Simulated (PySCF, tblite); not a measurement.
# C3H8GeO2Si: geometry, infrared bands and NMR shifts

What infrared bands and NMR shifts should C3H8GeO2Si (`O=[C]1[GeH2][CH2][C@H]1[SiH2]O`) show?

Computed with tblite 0.8.0 and PySCF 2.14.0, with density-fitted response routines of our own, on a single molecule in the gas phase. Atoms count from 0, in the outputs and in this text.

## 1. The molecule as given

15 atoms, charge 0, multiplicity 1; geometry from: force field or distance geometry start.

Bonds of the start (Å): O0–C1 1.23, C1–Ge2 1.94, Ge2–C3 1.94, C3–C4 1.51, C4–Si5 1.84, Si5–O6 1.72, C4–C1 1.46, Ge2–H7 1.51, Ge2–H8 1.53, C3–H9 1.10, C3–H10 1.12, C4–H11 1.11, Si5–H12 1.47, Si5–H13 1.45, O6–H14 1.00.

## 2. Geometry optimisation with GFN2-xTB

The job: settings as JSON, then the geometry in Å.

```
{"job": {"kind": "relax", "xc": "GFN2-xTB", "basis": "xTB"}, "charge": 0, "multiplicity": 1}
O      0.308900    -0.885500     2.290600
C      0.585400    -0.394300     1.199100
Ge     2.244200    -0.051100     0.254700
C      0.772900    -0.677300    -0.835000
C     -0.109100     0.178700     0.045000
Si    -1.931800    -0.026400    -0.084900
O     -2.609700     1.552100    -0.003600
H      3.388900    -0.997600     0.527000
H      2.529200     1.455900     0.203100
H      0.784500    -0.321900    -1.872400
H      0.600300    -1.784000    -0.774800
H      0.198600     1.242100    -0.061600
H     -2.292800    -0.564800    -1.406300
H     -2.536600    -0.871900     0.924500
H     -1.937300     2.154200    -0.427300
```

Command:

```
$ OMP_NUM_THREADS=1 python probes_run.py task.json out
```

The driver reads the jobs from task.json and runs them one after another.

Standard output:

```text
step      E/eV     max force
  0    -604.95940    4.512
  1    -605.35819    4.305
  2    -605.60643    1.483
  3    -605.72068    0.885
  4    -605.81822    0.593
  5    -605.85923    0.580
  6    -605.90284    0.655
  7    -605.94687    0.536
  8    -605.98985    0.466
  9    -606.01908    0.468
 10    -606.03822    0.363
 11    -606.05373    0.327
 12    -606.06904    0.347
 13    -606.08402    0.309
 14    -606.09392    0.300
 15    -606.10022    0.243
 16    -606.10652    0.218
 17    -606.11429    0.271
 18    -606.12214    0.239
 19    -606.12792    0.190
 20    -606.13221    0.163
 21    -606.13691    0.248
 22    -606.14260    0.244
 23    -606.14900    0.221
 24    -606.15617    0.218
 25    -606.16411    0.247
 26    -606.17195    0.320
 27    -606.17846    0.241
 28    -606.18322    0.160
 29    -606.18781    0.194
 30    -606.19478    0.241
 31    -606.20398    0.323
 32    -606.21167    0.312
 33    -606.21300    0.580
 34    -606.22111    0.322
 35    -606.22542    0.233
 36    -606.23372    0.178
 37    -606.23904    0.251
 38    -606.24386    0.286
 39    -606.24730    0.150
 40    -606.25040    0.107
 41    -606.25226    0.166
 42    -606.25405    0.220
 43    -606.25646    0.166
 44    -606.25980    0.174
 45    -606.26303    0.104
 46    -606.26646    0.128
 47    -606.26945    0.143
 48    -606.27223    0.112
 49    -606.27459    0.117
 50    -606.27693    0.114
 51    -606.27899    0.118
 52    -606.28074    0.094
 53    -606.28224    0.132
 54    -606.28391    0.124
 55    -606.28570    0.105
 56    -606.28744    0.125
 57    -606.28901    0.100
 58    -606.28993    0.055
 59    -606.29032    0.040
 60    -606.29053    0.046
 61    -606.29070    0.037
 62    -606.29094    0.039
 63    -606.29124    0.054
 64    -606.29157    0.068
 65    -606.29196    0.059
 66    -606.29228    0.037
 67    -606.29249    0.034
 68    -606.29266    0.034
 69    -606.29288    0.055
 70    -606.29317    0.060
 71    -606.29349    0.048
 72    -606.29378    0.042
 73    -606.29405    0.043
 74    -606.29439    0.050
 75    -606.29480    0.067
 76    -606.29525    0.049
 77    -606.29561    0.052
 78    -606.29587    0.037
 79    -606.29607    0.041
 80    -606.29635    0.052
 81    -606.29673    0.057
 82    -606.29724    0.066
 83    -606.29781    0.085
 84    -606.29841    0.059
 85    -606.29859    0.104
 86    -606.29916    0.087
 87    -606.29955    0.114
 88    -606.30062    0.168
 89    -606.30133    0.167
 90    -606.30202    0.064
 91    -606.30214    0.261
 92    -606.30312    0.086
 93    -606.30363    0.092
 94    -606.30467    0.163
 95    -606.30628    0.096
 96    -606.30808    0.077
 97    -606.30962    0.363
 98    -606.31215    0.087
 99    -606.31368    0.088
100    -606.31277    0.445
101    -606.31638    0.078
102    -606.31758    0.073
103    -606.32002    0.511
104    -606.32350    0.119
105    -606.32464    0.068
106    -606.32613    0.078
107    -606.32694    0.101
108    -606.32868    0.085
109    -606.33046    0.089
110    -606.33196    0.074
111    -606.33379    0.118
112    -606.33601    0.148
113    -606.33798    0.158
114    -606.33961    0.191
115    -606.34086    0.125
116    -606.34154    0.061
117    -606.34192    0.064
118    -606.34217    0.050
119    -606.34225    0.033
120    -606.34235    0.031
121    -606.34252    0.039
122    -606.34271    0.057
123    -606.34304    0.066
124    -606.34338    0.063
125    -606.34368    0.030
126    -606.34386    0.023
127    -606.34394    0.022
128    -606.34398    0.020
129    -606.34402    0.027
130    -606.34408    0.023
131    -606.34422    0.028
132    -606.34452    0.049
133    -606.34511    0.076
134    -606.34615    0.089
135    -606.34735    0.109
136    -606.34835    0.125
137    -606.34933    0.104
138    -606.34993    0.212
139    -606.35071    0.145
140    -606.35194    0.110
141    -606.35448    0.074
142    -606.35702    0.215
143    -606.35885    0.126
144    -606.36164    0.195
145    -606.36446    0.197
146    -606.36379    0.234
147    -606.36972    0.285
148    -606.37046    0.532
149    -606.37692    0.247
150    -606.38181    0.562
151    -606.38719    0.214
152    -606.39200    0.389
153    -606.39591    0.116
154    -606.39806    0.176
155    -606.40276    0.404
156    -606.40541    0.257
157    -606.40822    0.156
158    -606.41234    0.252
159    -606.41580    0.162
160    -606.41863    0.404
161    -606.42271    0.265
162    -606.42554    0.224
163    -606.42794    0.144
164    -606.43005    0.298
165    -606.43262    0.127
166    -606.43595    0.281
167    -606.44070    0.263
168    -606.44557    0.212
169    -606.44814    0.375
170    -606.44739    0.337
171    -606.45452    0.248
172    -606.45697    0.208
173    -606.45982    0.402
174    -606.46172    0.126
175    -606.46344    0.181
176    -606.46504    0.245
177    -606.46701    0.129
178    -606.47182    0.206
179    -606.47683    0.268
180    -606.47544    0.533
181    -606.48185    0.310
182    -606.48526    0.138
183    -606.48796    0.111
184    -606.49102    0.216
185    -606.49288    0.125
186    -606.49428    0.109
187    -606.49565    0.105
188    -606.49645    0.089
189    -606.49758    0.081
190    -606.49850    0.077
191    -606.49939    0.053
192    -606.49994    0.047
193    -606.50030    0.055
194    -606.50060    0.049
195    -606.50087    0.047
196    -606.50120    0.050
197    -606.50173    0.070
198    -606.50252    0.087
199    -606.50344    0.083
200    -606.50428    0.071
201    -606.50482    0.052
202    -606.50516    0.048
203    -606.50544    0.043
204    -606.50571    0.055
205    -606.50597    0.044
206    -606.50620    0.062
207    -606.50640    0.039
208    -606.50656    0.026
209    -606.50669    0.022
210    -606.50682    0.023
211    -606.50693    0.018
212    -606.50702    0.020
213    -606.50706    0.024
214    -606.50709    0.024
215    -606.50711    0.018
216    -606.50713    0.015
217    -606.50715    0.012
218    -606.50717    0.017
219    -606.50719    0.016
220    -606.50721    0.013
221    -606.50724    0.015
222    -606.50726    0.013
223    -606.50728    0.013
224    -606.50729    0.009
```

Along the way: (not every step is listed)

```tsv
step	energy from step 0 (eV)	largest force (eV/Å)
0	0.0000	4.5123
1	-0.3988	4.3048
2	-0.6470	1.4826
3	-0.7613	0.8853
4	-0.8588	0.5925
5	-0.8998	0.5796
6	-0.9434	0.6554
7	-0.9875	0.5356
8	-1.0305	0.4657
29	-1.2284	0.1945
50	-1.3175	0.1145
71	-1.3341	0.0476
92	-1.3437	0.0857
113	-1.3786	0.1582
134	-1.3868	0.0894
155	-1.4434	0.4044
176	-1.5056	0.2452
197	-1.5423	0.0695
218	-1.5478	0.0173
219	-1.5478	0.0165
220	-1.5478	0.0135
221	-1.5478	0.0149
222	-1.5479	0.0132
223	-1.5479	0.0135
224	-1.5479	0.0088
```

Close pairs (by a distance rule), those that changed most:

```tsv
bond	before (Å)	after (Å)	change (Å)
Ge2–C4	2.374	2.558	+0.185
Si5–O6	1.720	1.614	-0.106
C1–Ge2	1.939	2.033	+0.094
C4–Si5	1.839	1.929	+0.090
Ge2–C3	1.935	2.007	+0.072
O6–H14	0.997	0.961	-0.036
C3–H10	1.122	1.088	-0.034
O0–C1	1.228	1.204	-0.024
```

The next job starts from the end point, and lists it.

## 3. Infrared spectrum with GFN2-xTB

The job: settings as JSON, then the geometry in Å.

```
{"job": {"kind": "ir", "xc": "GFN2-xTB", "basis": "xTB"}, "charge": 0, "multiplicity": 1}
O     -0.134368     1.456451     1.791088
C      0.366910     0.794828     0.918825
Ge     1.900982    -0.523561     0.713556
C      1.084177    -0.217596    -1.094326
C     -0.061900     0.599329    -0.482739
Si    -1.736924    -0.341631    -0.314891
O     -2.651836     0.469666     0.737829
H      1.785221    -1.935270     1.260517
H      3.367072    -0.165566     0.892273
H      1.706927     0.388408    -1.753678
H      0.751352    -1.083316    -1.663391
H     -0.278683     1.540350    -0.990782
H     -2.421712    -0.293870    -1.598841
H     -1.450712    -1.697603     0.157040
H     -2.230919     1.017372     1.405607
```

Standard output:

```text
mode    cm-1     km/mol
  1      47.9      0.13
  2      72.1      2.85
  3     126.5      4.23
  4     208.0      4.12
  5     234.1     14.05
  6     251.5      8.42
  7     308.1      3.25
  8     385.3    121.01
  9     410.4     20.20
 10     440.4      8.42
 11     479.8    232.84
 12     515.0     65.14
 13     530.9     67.94
 14     589.3     11.04
 15     627.3     27.31
 16     666.8     70.03
 17     668.8     20.98
 18     712.8    135.35
 19     769.8     14.74
 20     786.0    249.79
 21     812.5    446.39
 22     853.1    335.17
 23     932.3    173.50
 24     987.7    210.01
 25    1031.3     10.77
 26    1052.0     21.28
 27    1105.6     41.57
 28    1156.3     19.51
 29    1228.0      1.16
 30    1469.5      2.71
 31    1739.3    474.32
 32    1813.6    315.07
 33    1903.4    587.06
 34    2254.5    294.02
 35    2330.0    256.63
 36    2946.9     34.36
 37    2966.3     40.87
 38    2994.7     28.98
 39    3522.6     44.91
```

The strongest bands and the atoms that carry them (share of the mass-weighted mode):

```tsv
cm⁻¹	km/mol	atoms
786	249.8	H13 46 %, H12 39 %
812	446.4	H7 39 %, H8 38 %
853	335.2	H14 70 %, O6 11 %
1739	474.3	C1 54 %, O0 33 %
1814	315.1	H8 47 %, H7 40 %
1903	587.1	H7 53 %, H8 45 %
2254	294.0	H13 95 %
2330	256.6	H12 95 %
```

## 4. Nuclear shieldings: PBE0/pcSseg-1

Settings changed since step 3:

```diff
@@ -1,2 +1,2 @@
-{"job": {"kind": "ir", "xc": "GFN2-xTB", "basis": "xTB"}, "charge": 0, "multiplicity": 1}
+{"job": {"kind": "nmr", "xc": "PBE0", "basis": "pcSseg-1"}, "charge": 0, "multiplicity": 1}
 O     -0.134368     1.456451     1.791088
```

Method: GIAO PBE0/pcSseg-1 NMR shielding, non-relativistic, gas phase.

Standard output:

```text
coarse grid: 59504 points
cycle   1  E = -2634.9071689269  dE =  3.221e-01  |g| = 1.302e+00  |ddm| = 3.764e+00
cycle   2  E = -2634.2488002366  dE =  6.584e-01  |g| = 2.214e+00  |ddm| = 2.772e+00
cycle   3  E = -2635.0938535992  dE = -8.451e-01  |g| = 4.693e-01  |ddm| = 2.328e+00
cycle   4  E = -2635.1323870935  dE = -3.853e-02  |g| = 1.369e-01  |ddm| = 4.520e-01
cycle   5  E = -2635.1355850929  dE = -3.198e-03  |g| = 3.665e-02  |ddm| = 1.405e-01
cycle   6  E = -2635.1358451381  dE = -2.600e-04  |g| = 9.400e-03  |ddm| = 3.839e-02
cycle   7  E = -2635.1358576215  dE = -1.248e-05  |g| = 2.654e-03  |ddm| = 8.334e-03
cycle   8  E = -2635.1358592256  dE = -1.604e-06  |g| = 7.121e-04  |ddm| = 3.650e-03
final grid: 123984 points
cycle   9  E = -2635.1358763583  dE =  6.929e-08  |g| = 1.078e-03  |ddm| = 2.521e-03
cycle  10  E = -2635.1358759428  dE =  4.154e-07  |g| = 1.826e-03  |ddm| = 2.374e-03
cycle  11  E = -2635.1358765990  dE = -6.561e-07  |g| = 2.178e-04  |ddm| = 1.484e-03
cycle  12  E = -2635.1358766093  dE = -1.034e-08  |g| = 3.557e-05  |ddm| = 2.117e-04
cycle  13  E = -2635.1358766095  dE = -2.096e-10  |g| = 7.487e-06  |ddm| = 3.139e-05
converged SCF energy = -2635.1358766095

GIAO shielding tensors (ppm)
atom      isotropic    diamagn.    paramagn.     s11        s22        s33       span
  0 O     -402.959     401.224    -804.182  -1058.153   -393.010    242.288   1300.441
  1 C      -54.289     252.326    -306.615   -116.594   -103.954     57.681    174.275
  2 Ge    1414.056    2756.699   -1342.643   1141.685   1365.482   1735.001    593.316
  3 C      184.034     249.389     -65.355    173.765    181.477    196.861     23.097
  4 C      120.367     260.610    -140.243     85.607    108.571    166.924     81.317
  5 Si     381.712     879.324    -497.612    338.797    357.478    448.861    110.064
  6 O      319.420     388.621     -69.201    280.132    323.309    354.820     74.688
  7 H       26.065      28.904      -2.838     20.896     21.425     35.874     14.978
  8 H       26.087      28.475      -2.387     20.098     21.461     36.703     16.605
  9 H       29.922      30.288      -0.366     25.576     27.118     37.073     11.497
 10 H       30.570      30.814      -0.245     26.708     28.314     36.687      9.979
 11 H       28.069      32.849      -4.780     23.476     27.821     32.909      9.433
 12 H       26.840      28.976      -2.137     23.051     25.532     31.936      8.885
 13 H       26.832      29.831      -2.999     23.155     26.739     30.602      7.447
 14 H       28.812      32.590      -3.779     17.829     26.224     42.383     24.554
```

Run time: 63 s. Hardware: 1 thread of Arm Neoverse N1, shared host; peak memory 0.98 GiB.

The references, computed at this level on geometries of the same kind, shield at (ppm): 1H TMS 31.72, 13C TMS 186.9, 29Si TMS 349.2, 17O H2O 336.1, 73Ge GeMe4 1331. Their shielding less the atom's gives the shift. The references are single molecules in the gas phase, so shifts against H2O, NH3, PH3, H3PO4 or CFCl3 are not on the usual liquid scales and can be off by tens of ppm.

```tsv
atoms	environment	σ (ppm)	δ (ppm)
C1	carbonyl carbon	-54.3	241.2
C4	sp3 CH bonded to Si, α to a carbonyl	120.4	66.6
C3	sp3 CH2 bonded to Ge	184.0	2.9
H7	hydrogen on a germanium bonded to 2 C, in a 4-membered ring	26.07	5.65
H8	hydrogen on a germanium bonded to 2 C, in a 4-membered ring	26.09	5.63
H13	hydrogen on a silicon bonded to C, O	26.83	4.89
H12	hydrogen on a silicon bonded to C, O	26.84	4.88
H11	hydrogen on an sp3 CH bonded to Si, α to a carbonyl	28.07	3.65
H14	hydrogen on an oxygen bonded to Si	28.81	2.91
H9	hydrogen on an sp3 CH2 bonded to Ge	29.92	1.79
H10	hydrogen on an sp3 CH2 bonded to Ge	30.57	1.15
O0	carbonyl oxygen	-403.0	739.0
O6	oxygen bonded to Si, H	319.4	16.7
Ge2	germanium bonded to 2 C, 2 H, in a 4-membered ring	1414	-83
Si5	silicon bonded to C, O, 2 H	381.7	-32.6
```

Charges from the same density, by scheme (e):

```tsv
atoms	Mulliken	IAO	Hirshfeld	ESP fit
O0	-0.36	-0.39	-0.22	-0.48
C1	0.06	0.20	0.08	0.47
Ge2	0.36	0.49	0.32	0.14
C3	-0.40	-0.50	-0.16	-0.23
C4	-0.53	-0.45	-0.13	-0.43
Si5	0.90	1.04	0.41	0.69
O6	-0.55	-0.80	-0.31	-0.67
```

Mayer bond orders: O0–C1 1.93, C1–Ge2 0.84, Ge2–C3 0.95, C3–C4 0.95, C4–Si5 0.77, Si5–O6 1.07, C4–C1 0.92.

Ring of atoms C1, Ge2, C3, C4: NICS(0) 6.0, NICS(1) -0.6, NICS(1)zz 1.5 ppm (means of both faces).

## 5. Results

```
                                 quantity                                               value
strongest single infrared mode (GFN2-xTB)                               1903 cm⁻¹, 587 km/mol
             zero-point energy (GFN2-xTB)                                       59.9 kcal/mol
   13C shifts against TMS (PBE0/pcSseg-1)                                241.2, 66.6, 2.9 ppm
    1H shifts against TMS (PBE0/pcSseg-1)  5.65, 5.63, 4.89, 4.88, 3.65, 2.91, 1.79, 1.15 ppm
   17O shifts against H2O (PBE0/pcSseg-1)                                     739.0, 16.7 ppm
73Ge shifts against GeMe4 (PBE0/pcSseg-1)                                             -83 ppm
  29Si shifts against TMS (PBE0/pcSseg-1)                                           -32.6 ppm
```

What this shows: Relaxing lowered the energy by 1.548 eV in 224 steps; the close pair that moved most is Ge2–C4, from 2.374 to 2.558 Å. All 39 modes are real, so the xTB geometry is a minimum. The strongest single mode, at 1903 cm⁻¹, moves mainly H7 and H8. Unscaled tight-binding wavenumbers are off by several per cent, some by more. Its intensities can rank the bands wrongly. At PBE0/pcSseg-1: Shielding is most anisotropic at O0 (span 1300 ppm, paramagnetic term -804 ppm). Spin-orbit coupling is left out, which matters for shieldings and couplings at and beside the heavy atoms.
